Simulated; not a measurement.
# Ba2MnO3: a series of runs

A sequence of runs on Ba2MnO3, in the order made. Open shells can settle in several states, so each run is read by itself.

Program: an electronic-structure code. Level of theory: DFT, PAW plane waves, r2scan. These are calculated values, not measurements.

### 1 The system as given

The structure is monoclinic, space group Cc (No. 9). The conventional cell has a = 5.846 Å, b = 11.579 Å, c = 12.707 Å, α = 90.00°, β = 93.74°, γ = 90.00°. Ba (site symmetry 1) has 6 O at 2.51 to 2.86 Å in its first shell of neighbours. Around Ba (site symmetry 1) lie 6 O at 2.58 to 2.95 Å. Ba (site symmetry 1) is surrounded by 5 O at 2.60 to 2.83 Å. Ba (site symmetry 1) has 6 O at 2.55 to 2.86 Å in its first shell of neighbours. Mn (site symmetry 1) is surrounded by 4 O at 1.95 to 2.04 Å. Mn (site symmetry 1) has 4 O at 2.00 to 2.19 Å in its first shell of neighbours. Around O (site symmetry 1) lie 1 Mn at 2.08 Å and 4 Ba at 2.60 to 2.84 Å. Around O (site symmetry 1) lie 1 Mn at 1.95 Å and 4 Ba at 2.70 to 2.86 Å. Only part of the 12 independent sites is listed.

Structure file:

```cif
data_structure
_symmetry_space_group_name_H-M 'Cc'
_symmetry_Int_Tables_number 9
_cell_length_a 5.8460
_cell_length_b 11.5790
_cell_length_c 12.7070
_cell_angle_alpha 90.000
_cell_angle_beta 93.740
_cell_angle_gamma 90.000
_cell_volume 858.32
loop_
_atom_site_label
_atom_site_type_symbol
_atom_site_symmetry_multiplicity
_atom_site_Wyckoff_symbol
_atom_site_fract_x
_atom_site_fract_y
_atom_site_fract_z
_atom_site_occupancy
Ba1 Ba 4 a 0.00000 0.20720 0.75000 1
Ba2 Ba 4 a 0.45550 0.20550 0.94950 1
Ba3 Ba 4 a 0.47910 0.10590 0.52330 1
Ba4 Ba 4 a 0.50600 0.39540 0.67110 1
Mn1 Mn 4 a 0.96200 0.00240 0.93390 1
Mn2 Mn 4 a 0.52390 0.00380 0.76890 1
O1 O 4 a 0.97000 0.41300 0.62800 1
O2 O 4 a 0.92800 0.16600 0.96700 1
O3 O 4 a 0.73600 0.10300 0.35100 1
O4 O 4 a 0.01100 0.10700 0.55800 1
O5 O 4 a 0.22100 0.00900 0.84100 1
O6 O 4 a 0.07100 0.31300 0.23200 1
```

### 2 A run

Contents of input.yaml:

```yaml
crystal:
  lattice:
    - [2.923, -5.7895, 0.0]
    - [2.923, 5.7895, 0.0]
    - [-0.82886451, 0.0, 12.67993819]
  atoms:
    - { symbol: Ba, position: [0.7928, 0.2072, 0.25] }
    - { symbol: Ba, position: [0.2072, 0.7928, 0.75] }
    - { symbol: Ba, position: [0.339, 0.75, 0.0505] }
    - { symbol: Ba, position: [0.75, 0.339, 0.5505] }
    - { symbol: Ba, position: [0.415, 0.6268, 0.4767] }
    - { symbol: Ba, position: [0.6268, 0.415, 0.9767] }
    - { symbol: Ba, position: [0.0986, 0.8894, 0.3289] }
    - { symbol: Ba, position: [0.8894, 0.0986, 0.8289] }
    - { symbol: Mn, position: [0.0356, 0.0404, 0.0661], spin: 4.5 }
    - { symbol: Mn, position: [0.0404, 0.0356, 0.5661], spin: 4.5 }
    - { symbol: Mn, position: [0.4723, 0.4799, 0.2311], spin: 4.5 }
    - { symbol: Mn, position: [0.4799, 0.4723, 0.7311], spin: 4.5 }
    - { symbol: O, position: [0.617, 0.443, 0.372] }
    - { symbol: O, position: [0.443, 0.617, 0.872] }
    - { symbol: O, position: [0.906, 0.238, 0.033] }
    - { symbol: O, position: [0.238, 0.906, 0.533] }
    - { symbol: O, position: [0.161, 0.367, 0.649] }
    - { symbol: O, position: [0.367, 0.161, 0.149] }
    - { symbol: O, position: [0.882, 0.096, 0.442] }
    - { symbol: O, position: [0.096, 0.882, 0.942] }
    - { symbol: O, position: [0.77, 0.788, 0.159] }
    - { symbol: O, position: [0.788, 0.77, 0.659] }
    - { symbol: O, position: [0.616, 0.242, 0.768] }
    - { symbol: O, position: [0.242, 0.616, 0.268] }
  symmetry: { tolerance: 0.0003 }
hamiltonian:
  xc: r2scan
  pseudopotentials: { kind: paw, paw: { folder: soft_1 } }
basis:
  ecutwfc: 500
magnetization:
  spin_polarized: true
scf:
  occupations: { method: fermi_dirac, width: 0.05 }
kpoints:
  mp_grid: { grid: [4, 4, 2], shift: [0, 0, 0] }
output:
  forces: true
  stress: true
  eigenvalues: true
```

On the command line:

```sh
$ dft run input.yaml --threads 6 --pin off --max-ram 14336MiB --backend cpu --events-out ev --progress --plain --runs-dir out
```

Standard output (excerpt; [...] marks lines left out):

```text
Warning: RAYON_NUM_THREADS=6 ignored (pool sized by the plan → 6); use --threads N
[...]
Pseudopotentials: kind: paw
Pseudopotential: Ba, paw, valence charge 10, recommended cutoff 500 eV (meta_gga), <dir>
Pseudopotential: Mn, paw, valence charge 15, recommended cutoff 500 eV (meta_gga), <dir>
Pseudopotential: O, paw, valence charge 6, recommended cutoff 500 eV (meta_gga), <dir>
Functional definition: r2SCAN
[...]
Crystal: 24 atoms, lattice volume = 429.158 Å³
Basis set: ecut = 500 eV, 10879 PW (Γ), exchange–correlation on 192×192×384 points (64 copies of the dense FFT grid, shifted against one another)
Bands: 139, of which v1, the nominal top of the filled ones, is band 106 counted from 1 (105 counted from 0)
Symmetry: 2 space group operations
Space group: Cc (ITA 9), of the structure as read, at distance tolerance 2.3e-3 Å
Magnetic group: BNS 9.37 (UNI 44), of the structure as read, at distance tolerance 2.3e-3 Å
k-points: 14 of 32 (time reversal used)
[...]
Starting moments: Σ|m| = 18 μB on 4 of 24 sites
[...]
SCF iter   1: F=—  HF=-70183.609812 eV  |F-HF|=—  |Δ(HF+E_count)|=         —  Δρ=4.91e-2 (↑4.91e-2 ↓4.23e-2)  dr2=2.59e1  dr2_τ=9.07e-2  dr2_m=9.16e-1  M=19.992 μB ∫|m|=20.013 μB  β_m=1.00  ethr=3.10e-3  ⟨swp⟩=6.6  Hψ=16115  notcnv=0  defer=162
[...]
spin=Collinear: Resta preconditioning applied to the charge; magnetization (m = ρ↑ − ρ↓) channel mixes plain (no charge-response kernel on spin).
[...]
SCF iter  17: F=-70184.605852 eV  HF=-70184.605852 eV  |F-HF|=4.26e-9  |Δ(HF+E_count)|=   4.52e-8  Δρ=1.32e-6 (↑1.32e-6 ↓8.88e-7)  dr2=1.78e-8  dr2_τ=1.90e-10  dr2_m=3.62e-10  M=20.000 μB ∫|m|=20.107 μB  ethr=1.28e-11  ⟨swp⟩=9.7  Hψ=17623  notcnv=0
[...]
WARN: an SCF from antiferromagnetic starting moments (0.00, 0.00, 0.00, 0.00, 0.00, 0.00, 0.00, 0.00, -4.50, -4.50, 4.50, 4.50, 0.00, 0.00, 0.00, 0.00, 0.00, 0.00, 0.00, 0.00, 0.00, 0.00, 0.00, 0.00 Bohr magnetons, atom by atom) was not made, by what the run has read of turns of its [...]
this state was not tested for a lower state beside it, because the mixer in use, unlike msr1, does not test its closes by its own steps (another_mixer; see scf.mixing.algorithm and scf.lower_state_search)
SCF converged after 17 iterations
Magnetization: 20.0000 μB (116.0000 up, 96.0000 down)
Absolute magnetization: 20.1097 μB (∫|ρ↑−ρ↓|, with the PAW one-centre terms)
Spin contamination: 0.0577 ħ² per cell (⟨S²⟩ above its minimum at these occupations)
[...]
Free energy (F): -70184.605852 eV
[...]
E sigma→0 (E₀):  -70184.605851 eV
Entropy (-TS):   -0.000001 eV (-0.000 meV/atom)
Fermi energy:    11.268920 eV
[...]
--- Forces (eV/Å), atoms counted from 1 ---
  atom   1  Ba    -0.36194669     0.00397200     0.05182106
  atom   2  Ba    -0.36194669    -0.00397200     0.05182106
  atom   3  Ba    -0.35560763    -0.11804176     0.13329993
  atom   4  Ba    -0.35560763     0.11804176     0.13329993
  atom   5  Ba     0.17871868     0.19074195    -0.15555585
  atom   6  Ba     0.17871868    -0.19074195    -0.15555585
  atom   7  Ba     0.26720319     0.31940472    -0.03019339
  atom   8  Ba     0.26720319    -0.31940472    -0.03019339
[...]
--- Stress (GPa, compression-positive) ---
        0.655840      -0.000000       0.340017
       -0.000000       0.505923      -0.000000
        0.340014      -0.000000       0.331120
  P = ⅓ Tr σ = 0.4976 GPa (4.976 kbar)
--- Band table (eV; the first three rows and the last of 28) ---
[...]
```

Caution: the run may have ended on a state that is not the lowest.

Wall time 40 s (6 threads of AMD EPYC 9R45 (Zen 5), shared host); peak memory 3.7 GiB.

### 3 A run

input.yaml: that of step 2 with these lines changed.

```diff
@@ -16,4 +16,4 @@
     - { symbol: Mn, position: [0.0404, 0.0356, 0.5661], spin: 4.5 }
-    - { symbol: Mn, position: [0.4723, 0.4799, 0.2311], spin: 4.5 }
-    - { symbol: Mn, position: [0.4799, 0.4723, 0.7311], spin: 4.5 }
+    - { symbol: Mn, position: [0.4723, 0.4799, 0.2311], spin: -4.5 }
+    - { symbol: Mn, position: [0.4799, 0.4723, 0.7311], spin: -4.5 }
     - { symbol: O, position: [0.617, 0.443, 0.372] }
@@ -46 +46,5 @@
   eigenvalues: true
+  write_density: true
+  write_potential: true
+  elf: true
+  volumetric_format: npy
```

On the command line:

```sh
$ dft run input.yaml --threads 6 --pin off --max-ram 14336MiB --backend cpu --events-out ev --progress --plain --runs-dir out
```

Standard output (excerpt; [...] marks lines left out):

```text
Warning: RAYON_NUM_THREADS=6 ignored (pool sized by the plan → 6); use --threads N
[...]
[... 5 set-up lines as earlier in the session ...]
[...]
Crystal: 24 atoms, lattice volume = 429.158 Å³
Basis set: ecut = 500 eV, 10879 PW (Γ), exchange–correlation on 192×192×384 points (64 copies of the dense FFT grid, shifted against one another)
Bands: 139, of which v1, the nominal top of the filled ones, is band 106 counted from 1 (105 counted from 0)
[... 2 set-up lines as earlier in the session ...]
Magnetic group: BNS 9.37 (UNI 44), of the structure as read, at distance tolerance 2.3e-3 Å
[...]
Absolute magnetization: 18.9481 μB (∫|ρ↑−ρ↓|, with the PAW one-centre terms)
Spin contamination: 9.7269 ħ² per cell (⟨S²⟩ above its minimum at these occupations)
[...]
Free energy (F): -70185.188796 eV
[...]
E sigma→0 (E₀):  -70185.188796 eV
Fermi energy:    11.138423 eV
[...]
--- Forces (eV/Å), atoms counted from 1 ---
  atom   1  Ba    -0.34131367    -0.02869251     0.03523787
  atom   2  Ba    -0.34131367     0.02869251     0.03523787
  atom   3  Ba    -0.36612261    -0.15750292     0.16344000
  atom   4  Ba    -0.36612261     0.15750292     0.16344000
  atom   5  Ba     0.18301579     0.18482703    -0.15004991
  atom   6  Ba     0.18301579    -0.18482703    -0.15004991
  atom   7  Ba     0.26707174     0.32867889    -0.06053690
  atom   8  Ba     0.26707174    -0.32867889    -0.06053690
[...]
--- Stress (GPa, compression-positive) ---
       -0.703343       0.000000       0.166023
        0.000000       0.008199       0.000000
        0.166019       0.000000      -0.671773
  P = ⅓ Tr σ = -0.4556 GPa (-4.556 kbar)
--- Band table (eV; the first three rows and the last of 28) ---
[...]
```

Run time: 40 s. Hardware: 6 threads of AMD EPYC 9R45 (Zen 5), shared host; peak memory 3.9 GiB.

Density in a lattice plane of the grid's cell (edges 6.49 and 12.71 Å, at 0.770 of the third edge), which holds Ba and O.

Ten even steps from '0' (0.02 e/Å³) to '9' (7.03 e/Å³):
```
210000000000
100000000000
000000000000
011100000000
010110000000
011100000220
000000001870
000000000110
001000000000
001001110000
000001110000
000000000000
110000000001
110000000001
000000000000
000000001310
000000002940
000111000100
000101100000
000111000000
```
Columns run along the first of these edges and rows up along the second, over one cell in 12 and 20 even steps from the bottom left corner. Atoms in the plane (fractional): Ba at (0.21, 0.75), Ba at (0.34, 0.05), O at (0.77, 0.16), O at (0.79, 0.66).

ELF in the same plane.

Values, 12 rows by 6 columns:
```
0.82 0.47 0.04 0.61 0.31 0.13
0.08 0.70 0.24 0.63 0.13 0.02
0.49 0.02 0.86 0.05 0.10 0.40
0.07 0.76 0.40 0.04 0.78 0.64
0.09 0.64 0.08 0.24 0.22 0.51
0.30 0.78 0.22 0.86 0.36 0.11
0.41 0.10 0.14 0.80 0.07 0.03
0.77 0.59 0.52 0.09 0.04 0.23
0.76 0.13 0.78 0.19 0.21 0.14
0.08 0.02 0.14 0.05 0.82 0.78
0.08 0.58 0.28 0.78 0.47 0.42
0.63 0.20 0.81 0.61 0.03 0.07
```
Columns run along the first of these edges and rows up along the second, over one cell in 6 and 12 even steps from the bottom left corner. Atoms in the plane (fractional): Ba at (0.21, 0.75), Ba at (0.34, 0.05), O at (0.77, 0.16), O at (0.79, 0.66).

Both are smooth fields of the valence electrons: close to the nuclei they are not physical.

Spin density (up less down) in a lattice plane of the grid's cell (edges 6.49 and 12.71 Å, at 0.770 of the third edge), which holds Ba and O.

Ten even steps from ' ' (-0.01 e/Å³) to '@' (0.03 e/Å³):
```
@@%%==--::::::::::--::--
++==----::::....::::::--
------::::::..::--------
--::----::------::::----
--::----::::..  ..====--
::::------::..::++--==--
::::------------==::%%  
--::------------::    ::
==--##==------::::==%%@@
--==**------------++%%##
::--==----------::--====
::::----::------::::::::
::::::::::::--::::::--::
::::::::..::::    ::--::
::::::::..--::  ..--==--
::::::::::--::--++----::
::::::::::----====----..
++----::::::----::    ==
++------::::::::::==##%%
::----::::--::::--++**--
```
Columns run along the first of these edges and rows up along the second, over one cell in 12 and 20 even steps from the bottom left corner. Atoms in the plane (fractional): Ba at (0.21, 0.75), Ba at (0.34, 0.05), O at (0.77, 0.16), O at (0.79, 0.66).

The highest ELF values outside the cores: 0.84 in the shell around O, 0.6 Å from O.

### 4 A run

input.yaml: that of step 3 with these lines changed.

```diff
@@ -15,4 +15,4 @@
     - { symbol: Mn, position: [0.0356, 0.0404, 0.0661], spin: 4.5 }
-    - { symbol: Mn, position: [0.0404, 0.0356, 0.5661], spin: 4.5 }
-    - { symbol: Mn, position: [0.4723, 0.4799, 0.2311], spin: -4.5 }
+    - { symbol: Mn, position: [0.0404, 0.0356, 0.5661], spin: -4.5 }
+    - { symbol: Mn, position: [0.4723, 0.4799, 0.2311], spin: 4.5 }
     - { symbol: Mn, position: [0.4799, 0.4723, 0.7311], spin: -4.5 }
@@ -46,5 +46 @@
   eigenvalues: true
-  write_density: true
-  write_potential: true
-  elf: true
-  volumetric_format: npy
```

On the command line:

```sh
$ dft run input.yaml --threads 6 --pin off --max-ram 14336MiB --backend cpu --events-out ev --progress --plain --runs-dir out
```

Standard output (excerpt; [...] marks lines left out):

```text
Warning: RAYON_NUM_THREADS=6 ignored (pool sized by the plan → 6); use --threads N
[...]
[... 5 set-up lines as earlier in the session ...]
[...]
Crystal: 24 atoms, lattice volume = 429.158 Å³
Basis set: ecut = 500 eV, 10879 PW (Γ), exchange–correlation on 192×192×384 points (64 copies of the dense FFT grid, shifted against one another)
Bands: 139, of which v1, the nominal top of the filled ones, is band 106 counted from 1 (105 counted from 0)
Symmetry: 1 space group operations
Space group: P1 (ITA 1), of the structure as read, at distance tolerance 2.3e-3 Å
Magnetic group: BNS 9.39 (UNI 46), of the structure as read, at distance tolerance 2.3e-3 Å
k-points: 20 of 32 (time reversal used)
[...]
Starting moments: Σ|m| = 18 μB on 4 of 24 sites
[...]
WARN: an SCF from antiferromagnetic starting moments (0.00, 0.00, 0.00, 0.00, 0.00, 0.00, 0.00, 0.00, 4.50, 4.50, -4.50, -4.50, 0.00, 0.00, 0.00, 0.00, 0.00, 0.00, 0.00, 0.00, 0.00, 0.00, 0.00, 0.00 Bohr magnetons, atom by atom) was not made, by what the run has read of turns of its [...]
SCF converged after 16 iterations
Magnetization: 0.0000 μB (106.0000 up, 106.0000 down)
Absolute magnetization: 19.9443 μB (∫|ρ↑−ρ↓|, with the PAW one-centre terms)
Spin contamination: 10.0437 ħ² per cell (⟨S²⟩ above its minimum at these occupations)
[...]
Free energy (F): -70184.625088 eV
[...]
E sigma→0 (E₀):  -70184.625088 eV
Entropy (-TS):   -0.000000 eV (-0.000 meV/atom)
Fermi energy:    11.316954 eV
[...]
--- Forces (eV/Å), atoms counted from 1 ---
  atom   1  Ba    -0.36173724     0.00310000     0.05192260
  atom   2  Ba    -0.36173724    -0.00309998     0.05192261
  atom   3  Ba    -0.35548784    -0.11922303     0.13489604
  atom   4  Ba    -0.35548785     0.11922305     0.13489600
  atom   5  Ba     0.18144370     0.18947055    -0.16145651
  atom   6  Ba     0.18144369    -0.18947056    -0.16145647
  atom   7  Ba     0.26419098     0.32423951    -0.02593675
  atom   8  Ba     0.26419096    -0.32423951    -0.02593674
[...]
--- Stress (GPa, compression-positive) ---
        0.605455      -0.000000       0.326724
       -0.000000       0.459157      -0.000000
        0.326721      -0.000000       0.285798
  P = ⅓ Tr σ = 0.4501 GPa (4.501 kbar)
--- Band table (eV; the first three rows and the last of 40) ---
[...]
```

Caution: the run may have ended on a state that is not the lowest.

It took 54 s on 6 threads of AMD EPYC 9R45 (Zen 5), shared host; peak memory 4.2 GiB.

### 5 A run

input.yaml: that of step 4 with these lines changed.

```diff
@@ -16,4 +16,4 @@
     - { symbol: Mn, position: [0.0404, 0.0356, 0.5661], spin: -4.5 }
-    - { symbol: Mn, position: [0.4723, 0.4799, 0.2311], spin: 4.5 }
-    - { symbol: Mn, position: [0.4799, 0.4723, 0.7311], spin: -4.5 }
+    - { symbol: Mn, position: [0.4723, 0.4799, 0.2311], spin: -4.5 }
+    - { symbol: Mn, position: [0.4799, 0.4723, 0.7311], spin: 4.5 }
     - { symbol: O, position: [0.617, 0.443, 0.372] }
```

On the command line:

```sh
$ dft run input.yaml --threads 6 --pin off --max-ram 14336MiB --backend cpu --events-out ev --progress --plain --runs-dir out
```

Standard output (excerpt; [...] marks lines left out):

```text
Warning: RAYON_NUM_THREADS=6 ignored (pool sized by the plan → 6); use --threads N
[...]
[... 5 set-up lines as earlier in the session ...]
[...]
Crystal: 24 atoms, lattice volume = 429.158 Å³
Basis set: ecut = 500 eV, 10879 PW (Γ), exchange–correlation on 192×192×384 points (64 copies of the dense FFT grid, shifted against one another)
Bands: 139, of which v1, the nominal top of the filled ones, is band 106 counted from 1 (105 counted from 0)
[... 2 set-up lines as earlier in the session ...]
Magnetic group: BNS 9.39 (UNI 46), of the structure as read, at distance tolerance 2.3e-3 Å
k-points: 20 of 32 (time reversal used)
[...]
Starting moments: Σ|m| = 18 μB on 4 of 24 sites
[...]
WARN: an SCF from antiferromagnetic starting moments (0.00, 0.00, 0.00, 0.00, 0.00, 0.00, 0.00, 0.00, -4.50, -4.50, 4.50, 4.50, 0.00, 0.00, 0.00, 0.00, 0.00, 0.00, 0.00, 0.00, 0.00, 0.00, 0.00, 0.00 Bohr magnetons, atom by atom) was not made, by what the run has read of turns of its [...]
SCF converged after 15 iterations
Magnetization: 0.0000 μB (106.0000 up, 106.0000 down)
Absolute magnetization: 19.0307 μB (∫|ρ↑−ρ↓|, with the PAW one-centre terms)
Spin contamination: 9.7351 ħ² per cell (⟨S²⟩ above its minimum at these occupations)
[...]
Free energy (F): -70185.174146 eV
[...]
E sigma→0 (E₀):  -70185.174146 eV
Fermi energy:    11.115505 eV
[...]
--- Forces (eV/Å), atoms counted from 1 ---
  atom   1  Ba    -0.34159385    -0.02866269     0.03482708
  atom   2  Ba    -0.34159385     0.02866270     0.03482707
  atom   3  Ba    -0.36687465    -0.15642421     0.16257719
  atom   4  Ba    -0.36687465     0.15642419     0.16257718
  atom   5  Ba     0.18089914     0.18545058    -0.14502577
  atom   6  Ba     0.18089914    -0.18545056    -0.14502576
  atom   7  Ba     0.26830292     0.32629241    -0.06532118
  atom   8  Ba     0.26830292    -0.32629241    -0.06532118
[...]
--- Stress (GPa, compression-positive) ---
       -0.666813      -0.000000       0.175959
       -0.000000       0.035966      -0.000000
        0.175955      -0.000000      -0.643603
  P = ⅓ Tr σ = -0.4248 GPa (-4.248 kbar)
--- Band table (eV; the first three rows and the last of 40) ---
[...]
```

Caution: the run may have ended on a state that is not the lowest.

Wall time 51 s (6 threads of AMD EPYC 9R45 (Zen 5), shared host); peak memory 4.2 GiB.

### 6 A run

input.yaml: that of step 5 with these lines changed.

```diff
@@ -15,5 +15,5 @@
     - { symbol: Mn, position: [0.0356, 0.0404, 0.0661], spin: 4.5 }
-    - { symbol: Mn, position: [0.0404, 0.0356, 0.5661], spin: -4.5 }
-    - { symbol: Mn, position: [0.4723, 0.4799, 0.2311], spin: -4.5 }
-    - { symbol: Mn, position: [0.4799, 0.4723, 0.7311], spin: 4.5 }
+    - { symbol: Mn, position: [0.0404, 0.0356, 0.5661], spin: 4.5 }
+    - { symbol: Mn, position: [0.4723, 0.4799, 0.2311], spin: 4.5 }
+    - { symbol: Mn, position: [0.4799, 0.4723, 0.7311], spin: -4.5 }
     - { symbol: O, position: [0.617, 0.443, 0.372] }
```

On the command line:

```sh
$ dft run input.yaml --threads 6 --pin off --max-ram 14336MiB --backend cpu --events-out ev --progress --plain --runs-dir out
```

Standard output (excerpt; [...] marks lines left out):

```text
Warning: RAYON_NUM_THREADS=6 ignored (pool sized by the plan → 6); use --threads N
[...]
[... 5 set-up lines as earlier in the session ...]
[...]
Crystal: 24 atoms, lattice volume = 429.158 Å³
Basis set: ecut = 500 eV, 10879 PW (Γ), exchange–correlation on 192×192×384 points (64 copies of the dense FFT grid, shifted against one another)
Bands: 139, of which v1, the nominal top of the filled ones, is band 106 counted from 1 (105 counted from 0)
[... 2 set-up lines as earlier in the session ...]
Magnetic group: BNS 1.1 (UNI 1), of the structure as read, at distance tolerance 2.3e-3 Å
k-points: 20 of 32 (time reversal used)
[...]
Starting moments: Σ|m| = 18 μB on 4 of 24 sites
[...]
WARN: an SCF from antiferromagnetic starting moments (0.00, 0.00, 0.00, 0.00, 0.00, 0.00, 0.00, 0.00, 4.50, 4.50, -4.50, -4.50, 0.00, 0.00, 0.00, 0.00, 0.00, 0.00, 0.00, 0.00, 0.00, 0.00, 0.00, 0.00 Bohr magnetons, atom by atom) was not made, by what the run has read of turns of its [...]
SCF converged after 17 iterations
Magnetization: 10.0000 μB (111.0000 up, 101.0000 down)
Absolute magnetization: 19.5138 μB (∫|ρ↑−ρ↓|, with the PAW one-centre terms)
Spin contamination: 4.8911 ħ² per cell (⟨S²⟩ above its minimum at these occupations)
[...]
Free energy (F): -70184.898202 eV
[...]
E sigma→0 (E₀):  -70184.898202 eV
Entropy (-TS):   -0.000000 eV (-0.000 meV/atom)
Fermi energy:    11.288409 eV
[...]
--- Forces (eV/Å), atoms counted from 1 ---
  atom   1  Ba    -0.36099354     0.00515598     0.04401664
  atom   2  Ba    -0.34223101     0.02968173     0.04304837
  atom   3  Ba    -0.35565511    -0.11790435     0.12311539
  atom   4  Ba    -0.36646320     0.15814059     0.17416028
  atom   5  Ba     0.18200305     0.18314412    -0.12755957
  atom   6  Ba     0.18018958    -0.19169245    -0.17837252
  atom   7  Ba     0.26537422     0.31265657    -0.04015310
  atom   8  Ba     0.26893845    -0.33586439    -0.05071093
[...]
--- Stress (GPa, compression-positive) ---
       -0.026958       0.012280       0.251938
        0.012285       0.253844       0.035775
        0.251935       0.035773      -0.173835
  P = ⅓ Tr σ = 0.0177 GPa (0.177 kbar)
--- Band table (eV; the first three rows and the last of 40) ---
[...]
```

Caution: the run may have ended on a state that is not the lowest.

Run time: 57 s. Hardware: 6 threads of AMD EPYC 9R45 (Zen 5), shared host; peak memory 4.2 GiB.

### 7 The runs at a glance

| step | level | volume (Å³/atom) | pressure (GPa) | gap on the mesh (eV) | largest spin moment (μB) | time |
| --- | --- | --- | --- | --- | --- | --- |
| 2 | DFT, PAW plane waves, r2scan | 17.882 | 0.5 |  | 3.84 | 40 s |
| 3 | DFT, PAW plane waves, r2scan | 17.882 | -0.5 | 1.98 | 3.76 | 40 s |
| 4 | DFT, PAW plane waves, r2scan | 17.882 | 0.5 |  | 3.83 | 54 s |
| 5 | DFT, PAW plane waves, r2scan | 17.882 | -0.4 | 1.99 | 3.77 | 51 s |
| 6 | DFT, PAW plane waves, r2scan | 17.882 | 0.0 |  | 3.84 | 57 s |

Each row holds for the state that its run reached, which need not be the ground state, so the rows aren't joined into a trend here.

The gaps are Kohn-Sham values of a semilocal functional, not quasiparticle or optical gaps. Such gaps usually fall short of the measured ones.
